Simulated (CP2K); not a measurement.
# GaCl (SMILES [Cl][Ga]): B3LYP-D3(0)/ccGRB-D (core potential, admm exchange PBEX, admm type ADMMS, ngrids 4)

Aim: the energy change on altering one bond length of GaCl at B3LYP-D3(0)/ccGRB-D (core potential, admm exchange PBEX, admm type ADMMS, ngrids 4), from 2 runs. 

Program for the calculation: CP2K 2026.2.

4 further runs of the same task are left out: 2 that didn't finish, 2 set aside as unsound or not needed.

### 1 Starting point

The species is GaCl (2 atoms), meant as a singlet with charge 0. SMILES: `[Cl][Ga]`. The shape is that of a PBE0-D4/def2-TZVP optimisation.

Bond lengths: Cl1–Ga2 2.216 Å.

### 2 The charge distribution at B3LYP-D3(0)/ccGRB-D (core potential, admm exchange PBEX, admm type ADMMS, ngrids 4)

The input, molecule.xyz:

```xyz
2

Cl     0.000000     0.000000    -0.023560
Ga     0.000000     0.000000     2.192160
```

The input, qs.inp:

```
&GLOBAL
  PROJECT qs
  RUN_TYPE ENERGY_FORCE
  PRINT_LEVEL MEDIUM
&END GLOBAL
&FORCE_EVAL
  METHOD QS
  &DFT
    BASIS_SET_FILE_NAME BASIS_ccGRB_UZH
    BASIS_SET_FILE_NAME BASIS_ADMM_UZH
    POTENTIAL_FILE_NAME POTENTIAL_UZH
    CHARGE 0
    MULTIPLICITY 1
    &QS
      METHOD GAPW_XC
      EPS_DEFAULT 1.0E-10
    &END QS
    &MGRID
      CUTOFF 250
      REL_CUTOFF 40
      NGRIDS 4
    &END MGRID
    &POISSON
      PERIODIC NONE
      POISSON_SOLVER MULTIPOLE
    &END POISSON
    &SCF
      SCF_GUESS ATOMIC
      EPS_SCF 5.0E-07
      MAX_SCF 100
      ADDED_MOS 3
      &DIAGONALIZATION
        ALGORITHM STANDARD
      &END DIAGONALIZATION
      &MIXING
        METHOD DIRECT_P_MIXING
        ALPHA 0.4
      &END MIXING
    &END SCF
    &XC
      &XC_FUNCTIONAL
        &HYB_GGA_XC_B3LYP
        &END HYB_GGA_XC_B3LYP
      &END XC_FUNCTIONAL
      &HF
        FRACTION 0.2
        &SCREENING
          EPS_SCHWARZ 1.0E-09
          SCREEN_ON_INITIAL_P F
        &END SCREENING
        &INTERACTION_POTENTIAL
          POTENTIAL_TYPE COULOMB
        &END INTERACTION_POTENTIAL
        &MEMORY
          MAX_MEMORY 1050
        &END MEMORY
      &END HF
      &VDW_POTENTIAL
        POTENTIAL_TYPE PAIR_POTENTIAL
        &PAIR_POTENTIAL
          TYPE DFTD3
          PARAMETER_FILE_NAME dftd3.dat
          REFERENCE_FUNCTIONAL B3LYP
          R_CUTOFF 15
        &END PAIR_POTENTIAL
      &END VDW_POTENTIAL
    &END XC
    &AUXILIARY_DENSITY_MATRIX_METHOD
      ADMM_TYPE ADMMS
      EXCH_CORRECTION_FUNC PBEX
    &END AUXILIARY_DENSITY_MATRIX_METHOD
    &PRINT
      &MOMENTS
        PERIODIC F
        REFERENCE COM
        MAX_MOMENT 2
      &END MOMENTS
      &MO ON
        ENERGIES T
        OCCUPATION_NUMBERS T
        NDIGITS 6
        &EACH
          QS_SCF 0
        &END EACH
        ADD_LAST NUMERIC
      &END MO
      &HIRSHFELD OFF
      &END HIRSHFELD
      &E_DENSITY_CUBE
        STRIDE 2 2 2
      &END E_DENSITY_CUBE
      &ELF_CUBE
        STRIDE 2 2 2
      &END ELF_CUBE
      &V_HARTREE_CUBE
        STRIDE 2 2 2
      &END V_HARTREE_CUBE
      &OVERLAP_CONDITION ON
      &END OVERLAP_CONDITION
      &KINETIC_ENERGY ON
      &END KINETIC_ENERGY
    &END PRINT
  &END DFT
  &SUBSYS
    &CELL
      ABC [angstrom] 7 7 9.2
      PERIODIC NONE
    &END CELL
    &TOPOLOGY
      COORD_FILE_NAME molecule.xyz
      COORD_FILE_FORMAT XYZ
      &CENTER_COORDINATES
      &END CENTER_COORDINATES
    &END TOPOLOGY
    &KIND Cl
      BASIS_SET ORB ccGRB-D-q7
      BASIS_SET AUX_FIT admm-dzp-q7
      POTENTIAL GTH-PBE0-q7
    &END KIND
    &KIND Ga
      BASIS_SET ORB ccGRB-D-q13
      BASIS_SET AUX_FIT admm-dzp-q13
      POTENTIAL GTH-PBE0-q13
    &END KIND
  &END SUBSYS
  &PRINT
    &FORCES ON
    &END FORCES
  &END PRINT
&END FORCE_EVAL
```

The run is started by

```
OMP_NUM_THREADS=1 cp2k.psmp qs.inp > qs.out
```

What it wrote:

```text
CP2K| version string:                                       CP2K version 2026.2
 CP2K| Input file name                                                    qs.inp

 GLOBAL| Basis set file name                                     BASIS_ccGRB_UZH
 GLOBAL| Potential file name                                       POTENTIAL_UZH
 GLOBAL| Coordinate file name                                       molecule.xyz
 GLOBAL| Method name                                                        CP2K
 GLOBAL| Project name                                                         qs
 GLOBAL| Run type                                                   ENERGY_FORCE
 GLOBAL| FFT library                                                       FFTW3
 GLOBAL| Diagonalization library                                       ScaLAPACK
 GLOBAL| Global print level                                               MEDIUM
 GLOBAL| Total number of message passing processes                             1
 GLOBAL| Number of threads for this process                                    1
 GLOBAL| CPU model name                                                  UNKNOWN

 CELL| Volume [angstrom^3]:                                           450.800000
 CELL| Vector a [angstrom]:       7.000     0.000     0.000   |a| =     7.000000
 CELL| Vector b [angstrom]:       0.000     7.000     0.000   |b| =     7.000000
 CELL| Vector c [angstrom]:       0.000     0.000     9.200   |c| =     9.200000
 CELL| Angle (b,c), alpha [degree]:                                    90.000000
 CELL| Angle (a,c), beta  [degree]:                                    90.000000
 CELL| Angle (a,b), gamma [degree]:                                    90.000000
 CELL| Numerically orthorhombic:                                             YES
 CELL| Periodicity                                                          NONE

 GENERATE|  Preliminary Number of Bonds generated:                             0
 GENERATE|  Achieved consistency in connectivity generation.

 PW_GRID| Information for grid number                                          1
 PW_GRID| Cutoff [a.u.]                                                     37.6
 PW_GRID| spherical cutoff:                                                   NO
 PW_GRID|   Bounds   1              0      49                Points:          50
 PW_GRID|   Bounds   2              0      49                Points:          50
 PW_GRID|   Bounds   3              0      49                Points:          50
 PW_GRID| Volume element (a.u.^3)  0.2434E-01     Volume (a.u.^3)      3042.1492
 PW_GRID| Grid span                                                    HALFSPACE

 DFT| Spin restricted Kohn-Sham (RKS) calculation                            RKS
 DFT| Multiplicity                                                             1
 DFT| Number of spin states                                                    1
 DFT| Charge                                                                   0
 DFT| Self-interaction correction (SIC)                                       NO
 DFT| Cutoffs: density                                              1.000000E-10
 DFT|          gradient                                             1.000000E-10
 DFT|          tau                                                  1.000000E-10
 DFT|          cutoff_smoothing_range                               0.000000E+00
 DFT| XC density smoothing                                                  NONE
 DFT| XC derivatives                                                          PW

 FUNCTIONAL| HYB_GGA_XC_B3LYP:
 FUNCTIONAL| {scale=1.000, spin-unpolarized}

 vdW POTENTIAL|                                                   Pair Potential
 vdW POTENTIAL|          DFT-D3 (Version 3.1)
 vdW POTENTIAL|          Potential Form: S. Grimme et al, JCP 132: 154104 (2010)
 vdW POTENTIAL|          Zero Damping
 vdW POTENTIAL|          Cutoff Radius [Bohr]:                             28.35
 vdW POTENTIAL|          s6 Scaling Factor:                               1.0000
 vdW POTENTIAL|          sr6 Scaling Factor:                              1.2610
 vdW POTENTIAL|          s8 Scaling Factor:                               1.7030
 vdW POTENTIAL|          Cutoff for CN calculation:                   0.1000E-05

 QS| Method:                                                             GAPW_XC
 QS| Density plane wave grid type                        NON-SPHERICAL FULLSPACE
 QS| Number of grid levels:                                                    4
 QS| Density cutoff [a.u.]:                                                125.0
 QS| Multi grid cutoff [a.u.]: 1) grid level                               125.0
 QS|                           2) grid level                                41.7
 QS|                           3) grid level                                13.9
 QS|                           4) grid level                                 4.6
 QS| Grid level progression factor:                                          3.0
 QS| Relative density cutoff [a.u.]:                                        20.0
 QS| Interaction thresholds: eps_pgf_orb:                                1.0E-05
 QS|                         eps_filter_matrix:                          0.0E+00
 QS|                         eps_core_charge:                            1.0E-12
 QS|                         eps_rho_gspace:                             1.0E-10
 QS|                         eps_rho_rspace:                             1.0E-10
 QS|                         eps_gvg_rspace:                             1.0E-05
 QS|                         eps_ppl:                                    1.0E-02
[... 185 lines left out ...]
  Step     Update method      Time    Convergence         Total energy    Change
[... 1 line left out ...]
  Decoupling Energy:                                               0.0001002092
[... 2 lines left out ...]
  Decoupling Energy:                                               0.0001055496
[... 1 line left out ...]
  Decoupling Energy:                                               0.0002959472
[... 1 line left out ...]
  Decoupling Energy:                                               0.0003366864
[... 1 line left out ...]
  Decoupling Energy:                                               0.0003605138
[... 1 line left out ...]
  Decoupling Energy:                                               0.0003904887
[... 1 line left out ...]
  Decoupling Energy:                                               0.0004117813
[... 1 line left out ...]
  Decoupling Energy:                                               0.0004320381
[... 1 line left out ...]
  Decoupling Energy:                                               0.0004385800
[... 1 line left out ...]
  Decoupling Energy:                                               0.0004305280
    10 DIIS/Diag.  0.11E-02    0.9     0.00103908       -90.5206832591  3.69E-07
  Decoupling Energy:                                               0.0004346039
    11 DIIS/Diag.  0.70E-04    0.9     0.00006092       -90.5206845360 -1.28E-06
  Decoupling Energy:                                               0.0004348252
    12 DIIS/Diag.  0.60E-05    0.9     0.00000378       -90.5206845415 -5.47E-09
  Decoupling Energy:                                               0.0004348258
    13 DIIS/Diag.  0.15E-05    0.9     0.00000122       -90.5206845415 -2.31E-11
  Decoupling Energy:                                               0.0004348225
    14 DIIS/Diag.  0.21E-06    0.9     0.00000024       -90.5206845415 -2.17E-12

  *** SCF run converged in    14 steps ***

  Electronic density on regular grids:        -20.0000004029       -0.0000004029
  Core density on regular grids:               19.9999999983       -0.0000000017
  Total charge density on r-space grids:       -0.0000004046
  Total charge density g-space grids:          -0.0000004046

  Overlap energy of the core charge distribution:               0.00000000129576
  Self energy of the core charge distribution:               -131.03872137333872
  Core Hamiltonian energy:                                     36.16732486531566
  Hartree energy:                                              17.16392216307066
  Exchange-correlation energy:                                 -6.02323202411879
  Hartree-Fock Exchange energy:                                -2.07294434994964
  Dispersion energy:                                           -0.00008485200061

  GAPW_XC| Exc from hard and soft atomic rho1:                 -4.71694897178954

  Total energy:                                               -90.52068454151518

 MO| EIGENVALUES AND OCCUPATION NUMBERS
 MO|
 MO|  Index      Eigenvalue [a.u.]        Eigenvalue [eV]             Occupation
 MO|      1              -0.843044             -22.940389               2.000000
 MO|      2              -0.835821             -22.743849               2.000000
 MO|      3              -0.835567             -22.736922               2.000000
[... 9 lines of this table left out ...]
 MO|     13               0.050811               1.382633               0.000000
 MO| Sum:                                                              20.000000
 MO| E(Fermi):           -0.264507 a.u.         -7.197599 eV
 MO| Band gap:            0.201892 a.u.          5.493754 eV

 The electron density is written in Cube    file format to the file:

 qs-ELECTRON_DENSITY-1_0.cube

 !-----------------------------------------------------------------------------!
                     Mulliken Population Analysis

 #  Atom  Element  Kind  Atomic population                           Net charge
       1     Cl       1          7.349243                             -0.349243
       2     Ga       2         12.650757                              0.349243
 # Total charge                             20.000000                 -0.000000

 !-----------------------------------------------------------------------------!
  Electronic kinetic energy:                                 107.43957978996211

 ELECTRIC/MAGNETIC MOMENTS
  Reference Point [Bohr]              6.61404147      6.61404147      9.37489229
  Charges
    Electronic=    -20.00000000    Core=    20.00000000    Total=    -0.00000000
  Dipoles are based on the traditional operator.
  Dipole moment [Debye]
    X= -0.1142382E-05 Y=  0.4409975E-06 Z=  0.2499079E+01  Total=      2.4990794
  Quadrupole moment [Debye*Angstrom]
                XX= -0.24422123E+02         XY= -0.36787123E-07         XZ= -0.34540657E-06
                YY= -0.24422123E+02         YZ=  0.26510209E-06         ZZ= -0.29748903E+02

               ----- ELF is computed on the real space grid -----

 ELF is written in Cube    file format to the file:

 qs-ELF_S1-1_0.cube
  Decoupling Energy:                                               0.0004348232

 ENERGY| Total FORCE_EVAL ( QS ) energy [hartree]            -90.520684541515351

 FORCES| Atomic forces [hartree/bohr]
 FORCES|   Atom     x               y               z               |f|
 FORCES|      1 -4.28310494E-09  3.51443713E-09 -8.09913981E-02   8.09913981E-02
 FORCES|      2  5.34872670E-08  4.56360015E-08  8.12922328E-02   8.12922328E-02
 FORCES| Sum     4.92041621E-08  4.91504386E-08  3.00834713E-04
 FORCES| Total atomic force                                       3.00834721E-04

 MEMORY| Estimated peak process memory [MiB]                                 405

 -------------------------------------------------------------------------------
 ----                             MULTIGRID INFO                            ----
 -------------------------------------------------------------------------------
 count for grid        1:           6713          cutoff [a.u.]          125.00
 count for grid        2:           3634          cutoff [a.u.]           41.67
 count for grid        3:           2380          cutoff [a.u.]           13.89
 count for grid        4:            428          cutoff [a.u.]            4.63
 total gridlevel count  :          13155

 -------------------------------------------------------------------------------
 -                                                                             -
 -                                T I M I N G                                  -
 -                                                                             -
 -------------------------------------------------------------------------------
 SUBROUTINE                       CALLS  ASD         SELF TIME        TOTAL TIME
                                MAXIMUM       AVERAGE  MAXIMUM  AVERAGE  MAXIMUM
 CP2K                                 1  1.0    0.019    0.019   15.976   15.976
 qs_forces                            1  2.0    0.000    0.000   15.660   15.660
 rebuild_ks_matrix                   15  6.8    0.000    0.000   14.364   14.364
 qs_ks_build_kohn_sham_matrix        15  7.8    0.002    0.002   14.364   14.364
 qs_energies                          1  3.0    0.000    0.000   14.071   14.071
 scf_env_do_scf                       1  4.0    0.000    0.000   13.707   13.707
 scf_env_do_scf_inner_loop           14  5.0    0.001    0.001   13.707   13.707
 qs_ks_update_qs_env                 14  6.0    0.000    0.000   12.776   12.776
 qs_vxc_create                       30  8.8    0.001    0.001   10.804   10.804
 xc_vxc_pw_create                    30  9.8    0.066    0.066   10.803   10.803
 xc_rho_set_and_dset_create          30 10.8    0.049    0.049    8.946    8.946
 xc_functional_eval                 165 11.1    0.001    0.001    7.920    7.920
 fft_wrap_pw1pw2                    651 11.3    0.008    0.008    4.851    4.851
 fft_wrap_pw1pw2_130                369 12.7    0.041    0.041    4.645    4.645
 libxc_lda_eval                      45 12.1    4.345    4.345    4.346    4.346
 -------------------------------------------------------------------------------

 -------------------------------------------------------------------------------
```

Wall time 17 s (1 thread of Arm Neoverse V1, shared host); peak memory 0.4 GiB.

Atomic charges (e):

| atom | Mulliken |
| --- | --- |
| Cl1 | -0.349 |
| Ga2 | +0.349 |

(Continued in part 2 of 2.)
